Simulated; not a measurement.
# In3PbS4: one candidate structure, part 3 of 3

Where does In3PbS4 go from the start given, VCu3S4 type (P-43m, No. 215)?

DFT PBE, scalar-relativistic, plane waves, PAW.

## (4) The relaxation

input.yaml reads:

```yaml
crystal:
  lattice:
    - [6.68363541, 0.0, 0.0]
    - [0.0, 6.68363541, 0.0]
    - [0.0, 0.0, 6.68363541]
  atoms:
    - { symbol: In, position: [0.5, 0.0, 0.0] }
    - { symbol: In, position: [0.0, 0.5, 0.0] }
    - { symbol: In, position: [0.0, 0.0, 0.5] }
    - { symbol: Pb, position: [0.0, 0.0, 0.0] }
    - { symbol: S, position: [0.2398635342, 0.2398635342, 0.2398635342] }
    - { symbol: S, position: [0.2398635342, 0.7601364658, 0.7601364658] }
    - { symbol: S, position: [0.7601364658, 0.7601364658, 0.2398635342] }
    - { symbol: S, position: [0.7601364658, 0.2398635342, 0.7601364658] }
basis:
  ecutwfc: 420
kpoints:
  mp_grid: { grid: [6, 6, 6] }
hamiltonian:
  xc: pbe
scf:
  occupations: { method: gaussian, width: 0.1 }
output:
  forces: true
  stress: true
  eigenvalues: true
relax:
  adjacent_minimum: "off"
  f_tol: 0.01
  max_steps: 80
  cell: { stress_tol: 0.05 }
```

The run is started by

```
dft run input.yaml --threads 1 --pin off --max-ram 2560MiB --backend cpu --events-out ev --progress --plain --runs-dir out
```

The program printed:

```text
Warning: RAYON_NUM_THREADS=1 ignored (pool sized by the plan → 1); use --threads N
Engine: dft, x86_64-unknown-linux-gnu
Pseudopotentials: kind: paw
Pseudopotential: In, paw, valence charge 13, recommended cutoff 420 eV (normal), In.paw
Pseudopotential: Pb, paw, valence charge 14, recommended cutoff 420 eV (normal), Pb.paw
Pseudopotential: S, paw, valence charge 6, recommended cutoff 420 eV (normal), S.paw
Functional definition: PBE
  parameter kappa = 0.804
  parameter beta = 0.06672455060314922
  exchange = pbe_x(kappa = kappa, mu = beta*pi^2/3)
  correlation = pbe_c(beta = beta)
Crystal: 8 atoms, lattice volume = 298.565 Å³
Basis set: ecut = 420 eV, 5743 PW (Γ), exchange–correlation on 90×90×90 points (8 copies of the dense FFT grid, shifted against one another)
Bands: 47, of which v1, the nominal top of the filled ones, is band 39 counted from 1 (38 counted from 0)
Symmetry: 24 space group operations
Space group: P-43m (ITA 215), of the structure as read, at distance tolerance 6.7e-5 Å
k-points: 20 of 216 (time reversal used)
Non-local potential: In, projectors of the file, l = 0: 2, l = 1: 2, l = 2: 2, l = 3: 2
Non-local potential: Pb, projectors of the file, l = 0: 2, l = 1: 2, l = 2: 2, l = 3: 2
Non-local potential: S, projectors of the file, l = 0: 2, l = 1: 2, l = 2: 2
PAW form: soft (Blöchl's): semilocal exchange-correlation on the pseudo side does not see the compensation charge
PAW one-centre angular grid: In, 590 points (default); XC on 64 Gauss nodes
PAW one-centre angular grid: Pb, 590 points (default); XC on 64 Gauss nodes
PAW one-centre angular grid: S, 110 points (default); XC on 64 Gauss nodes
Initial density: superposition of atomic densities (neutral atoms: chi_scale 0, normalization atom), corrected by the library's trained network
Initial wavefunctions: pseudopotential atomic-orbital guess
Functional: x = pbe(κ = 0.804, μ = 0.2195149727645171), c = pbe(β = 0.06672455060314922)
SCF iter   1: F=—  HF=-32308.697786 eV  |F-HF|=—  |Δ(HF+E_count)|=         —  Δρ=2.10e-3  dr2=1.98e-2  ethr=1.77e-3  ⟨swp⟩=6.5  Hψ=4039  notcnv=0
preconditioner: auto → LDOS  [metal: Δε(μ)=0.024 eV  Ē_g=12.811 eV  σ=0.100 eV  W_gap=0.13  n_scr=56 (ndim 8)  ℏωp=18.9 eV  f_vac=0.232  D(μ)=2.53/eV (n_scr^D=6)  β→1.0]
SCF iter   2: F=—  HF=-32308.705121 eV  |F-HF|=—  |Δ(HF+E_count)|=   7.34e-3  Δρ=1.53e-3  dr2=2.32e-2  ethr=2.58e-5  ⟨swp⟩=2.0  Hψ=1968  notcnv=0  defer=18
SCF iter   3: F=—  HF=-32308.699393 eV  |F-HF|=—  |Δ(HF+E_count)|=   5.73e-3  Δρ=5.24e-4  dr2=2.46e-3  ethr=2.58e-5  ⟨swp⟩=2.0  Hψ=1659  notcnv=0  defer=18
SCF iter   4: F=—  HF=-32308.698745 eV  |F-HF|=—  |Δ(HF+E_count)|=   6.48e-4  Δρ=1.10e-4  dr2=5.94e-5  ethr=3.19e-6  ⟨swp⟩=2.0  Hψ=1158  notcnv=0  defer=18
SCF iter   5: F=—  HF=-32308.698764 eV  |F-HF|=—  |Δ(HF+E_count)|=   1.90e-5  Δρ=1.92e-5  dr2=1.41e-6  ethr=7.72e-8  ⟨swp⟩=2.0  Hψ=1712  notcnv=0  defer=11
SCF iter   6: F=-32308.698764 eV  HF=-32308.698764 eV  |F-HF|=2.89e-8  |Δ(HF+E_count)|=   4.67e-7  Δρ=4.44e-6  dr2=5.57e-8  ethr=1.30e-10  ⟨swp⟩=9.5  Hψ=4826  notcnv=0
SCF 1 converged in 6 iterations: F = -32308.698764 eV  dr2 = 5.57e-8
relax step   1: F+E_penalty+E_count = -32308.69876418 eV  Δ(F+E_penalty+E_count) = +0.000e0 eV  max|allowed force component| = 4.073e-3 eV/Å  Δτ_max = 0.0000 Å  P = +0.187 GPa  Ω = 298.565 Å³  (6 SCF iters, dr2 threshold 1.00e-7 eV, accepted)
Crystal: 8 atoms, lattice volume = 301.916 Å³
Basis set: ecut = 420 eV, 5887 PW (Γ), exchange–correlation on 90×90×90 points (8 copies of the dense FFT grid, shifted against one another)
Initial density: handed on by an earlier stage of this run
Initial wavefunctions: those handed on with the density
iter 1 solved again at ethr=5.91e-7 eV; its pass at ethr=3.10e-3 eV (dr2=4.55e-4 eV) is discarded
SCF iter   1: F=—  HF=-32308.700443 eV  |F-HF|=—  |Δ(HF+E_count)|=         —  Δρ=3.73e-4  dr2=5.37e-4  ethr=5.91e-7  ⟨swp⟩=4.3  Hψ=5205  notcnv=0
preconditioner: auto → LDOS  [metal: Δε(μ)=0.021 eV  Ē_g=12.773 eV  σ=0.100 eV  W_gap=0.12  n_scr=56 (ndim 8)  ℏωp=18.8 eV  f_vac=0.240  D(μ)=2.58/eV (n_scr^D=6)  β→1.0]
SCF iter   2: F=—  HF=-32308.700361 eV  |F-HF|=—  |Δ(HF+E_count)|=   8.19e-5  Δρ=2.37e-4  dr2=2.12e-4  ethr=5.91e-7  ⟨swp⟩=2.0  Hψ=1716  notcnv=0
SCF iter   3: F=—  HF=-32308.700279 eV  |F-HF|=—  |Δ(HF+E_count)|=   8.27e-5  Δρ=3.44e-5  dr2=5.95e-6  ethr=2.75e-7  ⟨swp⟩=2.0  Hψ=1715  notcnv=0
SCF iter   4: F=—  HF=-32308.700228 eV  |F-HF|=—  |Δ(HF+E_count)|=   5.08e-5  Δρ=9.94e-6  dr2=7.95e-7  ethr=7.73e-9  ⟨swp⟩=2.0  Hψ=1715  notcnv=0
SCF iter   5: F=—  HF=-32308.700228 eV  |F-HF|=—  |Δ(HF+E_count)|=   7.47e-8  Δρ=4.93e-6  dr2=1.32e-7  ethr=1.03e-9  ⟨swp⟩=2.0  Hψ=1714  notcnv=0
SCF iter   6: F=-32308.700228 eV  HF=-32308.700228 eV  |F-HF|=7.13e-10  |Δ(HF+E_count)|=   2.21e-8  Δρ=1.13e-6  dr2=4.45e-9  ethr=1.13e-10  ⟨swp⟩=5.5  Hψ=3452  notcnv=0
SCF 2 converged in 6 iterations: F = -32308.700228 eV  dr2 = 4.45e-9
relax step   2: F+E_penalty+E_count = -32308.70022782 eV  Δ(F+E_penalty+E_count) = -1.464e-3 eV  max|allowed force component| = 1.191e-3 eV/Å  Δτ_max = 0.0099 Å  P = +0.006 GPa  Ω = 301.916 Å³  energy of the carried Pulay correction = -3.530e-4 eV  (6 SCF iters, dr2 threshold 8.71e-8 eV, accepted)
Initial wavefunctions: pseudopotential atomic-orbital guess (no wavefunctions were taken with the density)
iter 1 solved again at ethr=1.11e-7 eV; its pass at ethr=3.10e-3 eV (dr2=8.53e-5 eV) is discarded
SCF iter   1: F=—  HF=-32308.700618 eV  |F-HF|=—  |Δ(HF+E_count)|=         —  Δρ=1.52e-5  dr2=1.10e-7  ethr=1.11e-7  ⟨swp⟩=3.5  Hψ=6833  notcnv=0
preconditioner: auto → LDOS  [metal: Δε(μ)=0.020 eV  Ē_g=12.775 eV  σ=0.100 eV  W_gap=0.11  n_scr=56 (ndim 8)  ℏωp=18.8 eV  f_vac=0.240  D(μ)=2.58/eV (n_scr^D=6)  β→1.0]
SCF iter   2: F=—  HF=-32308.700591 eV  |F-HF|=—  |Δ(HF+E_count)|=   2.77e-5  Δρ=5.81e-6  dr2=7.95e-8  ethr=1.43e-10  ⟨swp⟩=2.9  Hψ=1925  notcnv=0
SCF iter   3: F=—  HF=-32308.700591 eV  |F-HF|=—  |Δ(HF+E_count)|=   7.03e-8  Δρ=1.32e-6  dr2=2.77e-9  ethr=1.03e-10  ⟨swp⟩=2.0  Hψ=1714  notcnv=0
SCF iter   4: F=-32308.700591 eV  HF=-32308.700591 eV  |F-HF|=6.80e-10  |Δ(HF+E_count)|=   3.45e-8  Δρ=1.47e-7  dr2=3.08e-11  ethr=1.00e-12  ⟨swp⟩=5.6  Hψ=4778  notcnv=0
SCF 3 converged in 4 iterations: F = -32308.700591 eV  dr2 = 3.08e-11
relax step   3: F+E_penalty+E_count = -32308.70059057 eV  Δ(F+E_penalty+E_count) = -3.627e-4 eV  max|allowed force component| = 1.173e-3 eV/Å  Δτ_max = 0.0000 Å  P = +0.006 GPa  Ω = 301.916 Å³  stress off target by 5.69e-3 GPa  SCF on the basis re-selected at this cell (its energy is not comparable with the rows above)  (4 SCF iters)
basis re-selected at this cell: Δ(F+E_penalty+E_count) = -3.627e-4 eV, ΔP = -0.000 GPa vs the last step (what re-selecting the basis moved, of the pressure what is left beyond the Pulay correction that the steps carried, after the strain that the cell walked since its last selection, with what the two solves' SCF thresholds leave and, on support functions, any second-order correction that the steps lacked; it is no measure of the basis error at this ecutwfc). This SCF's stress stands 5.69e-3 GPa from its target on what of the cell is left free (relax.cell.stress_tol is 5.00e-2 GPa) and its largest allowed force component is 1.17e-3 eV/Å (relax.f_tol is 1.00e-2 eV/Å): within both
SCF converged after 4 iterations
Free energy (F): -32308.700591 eV
Harris-Foulkes:  -32308.700591 eV  (|F-HF|=6.80e-10)
Internal energy: -32308.687670 eV  (E = F + TS)
E sigma→0 (E₀):  -32308.694130 eV
Entropy (-TS):   -0.012921 eV (-1.615 meV/atom)
Fermi energy:    3.704733 eV
--- Per-component energies (eV) ---
  E_band       = -520.934606
  E_kinetic    = 1428.042927
  E_local      = -8024.587776  (includes V_loc(G=0)·N_el)
  E_nonlocal   = 1565.173066
  E_hartree    = 3266.096232
  E_xc         = -1251.715831
  E_vxc        = -773.921837  (∫ρ·V_xc dr)
  E_paw        = -25261.090420  (= ΣΔE_a)
  E_vpaw       = -1247.833792  (= ΣTr[D̂ρ^β])
  E_aug_tail   = 0.000131  (compensation charges beyond the density's cutoff)
  E_ewald      = -4030.605999
  E_smearing   = -0.012921  (= −TS)
  E_closure    = -0.000000  (closes the sum)
  Σ components = -32308.700591   (vs F -32308.700591, Δ=0.00e0)
--- Forces (eV/Å), atoms counted from 1 ---
  atom   1  In     0.00000000    -0.00000000    -0.00000000
  atom   2  In    -0.00000000    -0.00000000    -0.00000000
  atom   3  In     0.00000000    -0.00000000     0.00000000
  atom   4  Pb     0.00000000     0.00000000     0.00000000
  atom   5  S      0.00117344     0.00117344     0.00117344
  atom   6  S      0.00117344    -0.00117344    -0.00117344
  atom   7  S     -0.00117344    -0.00117344     0.00117344
  atom   8  S     -0.00117344     0.00117344    -0.00117344
  max |Σ_I F_I| component: 2.56e-17 eV/Å
--- Stress (GPa, compression-positive) ---
        0.005690       0.000000      -0.000000
        0.000000       0.005690      -0.000000
       -0.000000      -0.000000       0.005690
  P = ⅓ Tr σ = 0.0057 GPa (0.057 kbar)
--- Band table (eV; the first three rows and the last of 20) ---
  k-point 0: bands = ["-13.2871", "-13.2871", "-13.2871", "-13.2740", "-13.2740", "-11.0256", "-11.0256", "-11.0256", "-11.0190", "-10.9368", "-10.9368", "-10.9368", "-10.9290", "-10.9290", "-10.9258", "-10.9258", "-10.9258", "-10.9000", "-10.9000", "-10.8881", "-9.3323", "-8.4095", "-8.4095", "-8.4095", "-4.4123", "-1.9818", "-1.9818", "0.0181", "0.0181", "0.0181", "0.6557", "0.6557", "0.6557", "0.7113", "1.5910", "1.5910", "1.5910", "2.9871", "4.2350", "4.2350", "4.8888", "4.8888", "4.8888", "6.5742", "6.5742", "6.5742", "9.1785"]
  k-point 1: bands = ["-13.2871", "-13.2866", "-13.2866", "-13.2740", "-13.2712", "-11.0252", "-11.0252", "-11.0233", "-11.0152", "-10.9401", "-10.9401", "-10.9368", "-10.9351", "-10.9290", "-10.9287", "-10.9248", "-10.9248", "-10.8999", "-10.8993", "-10.8887", "-9.3049", "-8.4483", "-8.4069", "-8.4069", "-4.4162", "-1.9711", "-1.9353", "-0.2693", "-0.0236", "-0.0236", "0.6110", "0.7060", "0.7060", "0.8715", "1.5471", "1.5471", "1.7776", "3.0889", "4.2033", "4.3049", "4.9255", "5.0454", "5.0454", "6.5660", "6.6228", "6.6228", "8.7590"]
  k-point 2: bands = ["-13.2871", "-13.2855", "-13.2855", "-13.2740", "-13.2657", "-11.0244", "-11.0244", "-11.0184", "-11.0049", "-10.9500", "-10.9458", "-10.9458", "-10.9369", "-10.9349", "-10.9290", "-10.9238", "-10.9238", "-10.8998", "-10.8974", "-10.8905", "-9.2416", "-8.5342", "-8.4015", "-8.4015", "-4.4239", "-1.9490", "-1.8184", "-0.6632", "-0.0978", "-0.0978", "0.5240", "0.8134", "0.8134", "0.9467", "1.4448", "1.4448", "2.2353", "3.3305", "4.0727", "4.4434", "5.0449", "5.4185", "5.4185", "6.5808", "6.7696", "6.7696", "7.6222"]
  k-point 19: bands = ["-13.2831", "-13.2831", "-13.2831", "-13.2572", "-13.2572", "-11.0220", "-11.0220", "-11.0220", "-11.0006", "-10.9564", "-10.9564", "-10.9564", "-10.9518", "-10.9518", "-10.9518", "-10.9158", "-10.9158", "-10.8940", "-10.8940", "-10.8940", "-8.9656", "-8.5418", "-8.5418", "-8.5418", "-4.5183", "-1.9768", "-1.9768", "-1.9768", "0.9773", "0.9773", "1.1364", "1.1364", "1.1364", "1.2098", "1.2098", "1.2098", "2.8337", "2.9454", "2.9454", "2.9454", "6.3809", "6.3809", "6.3809", "7.1865", "7.1865", "7.2241", "7.2241"]
--- Relaxed structure (2 steps of the walk, 2 accepted, 1 SCFs on fresh bases) ---
  F+E_penalty+E_count = -32308.70059057 eV   max|allowed force component| = 1.173e-3 eV/Å   (the final SCF, on the basis selected at the relaxed cell)
  cell:  # Å, volume = 301.9158 Å³
    - [6.7085492617164775, -1.6049416203226965e-35, -2.7685242950566515e-34]
    - [-1.4444474582904269e-34, 6.7085492617164775, 1.412348625883973e-33]
    - [-2.0061770254033705e-35, 1.412348625883973e-33, 6.7085492617164775]
  atoms:
    - { symbol: In, position: [0.5, 1.6221743197771155e-20, 1.6221743197771137e-20] }
    - { symbol: In, position: [-6.488697279108541e-20, 0.5, 1.6221743197771308e-20] }
    - { symbol: In, position: [-6.488697279108557e-20, 1.6221743197771118e-20, 0.5] }
    - { symbol: Pb, position: [-6.48869727910837e-20, 1.6221743197771158e-20, 1.6221743197771155e-20] }
    - { symbol: S, position: [0.23900780280237927, 0.23900780280237927, 0.23900780280237927] }
    - { symbol: S, position: [0.23900780280237927, 0.7609921971976208, 0.7609921971976208] }
    - { symbol: S, position: [0.7609921971976208, 0.7609921971976208, 0.23900780280237927] }
    - { symbol: S, position: [0.7609921971976208, 0.23900780280237927, 0.7609921971976208] }
```

It took 69 s on 1 thread of Intel Xeon Platinum 8259CL at 2.50GHz (Skylake/Cascade Lake), shared host; peak memory 0.64 GiB.

Relaxation path:

```
step  energy from step 1 (eV/cell)  largest force component (eV/Å)  pressure (GPa)  volume (Å³)
   1                        0.0000                          0.0041            0.19       298.56
   2                       -0.0015                          0.0012            0.01       301.92
   3                       -0.0018                          0.0012            0.01       301.92
```

Step 1 is the start. Step 3 repeats the geometry before it on a plane-wave basis chosen anew for that cell, so its energy need not be comparable with the rows above.

|  | before | after | change |
| --- | --- | --- | --- |
| a (Å) | 6.684 | 6.709 | +0.4 % |
| b (Å) | 6.684 | 6.709 | +0.4 % |
| c (Å) | 6.684 | 6.709 | +0.4 % |
| volume (Å³/atom) | 37.32 | 37.74 | +1.1 % |
| shortest distance (Å) | 2.777 | 2.777 | 0.0 % |
| space group (0.01 Å) | P-43m | P-43m | same |

The run keeps the 24 symmetry operations of the start, so it could not have lowered the symmetry.

## (5) Results

This closing draws on all 3 parts. Changes of volume or cell count from the first structure of part 1.

Formation energies count from the elements, computed with the same settings in runs not shown here.

```
                          quantity                                                                      value
                              cell  a = 6.709 Å, b = 6.709 Å, c = 6.709 Å, α = 90.00°, β = 90.00°, γ = 90.00°
                       space group                                                            P-43m (No. 215)
                            volume                                                              37.74 Å³/atom
                   gap on the mesh                                                               none (metal)
formation energy from the elements                                                             -0.064 eV/atom
```

The space group stayed P-43m, and from the first guess the volume went from 26.96 to 37.74 Å³/atom. With -0.06 eV/atom it lies under the elements, which doesn't yet make it stable against other compounds of them. The runs treat Pb without spin-orbit coupling. Spin polarisation is off in the runs that give these values; a magnetic solution could lie lower.
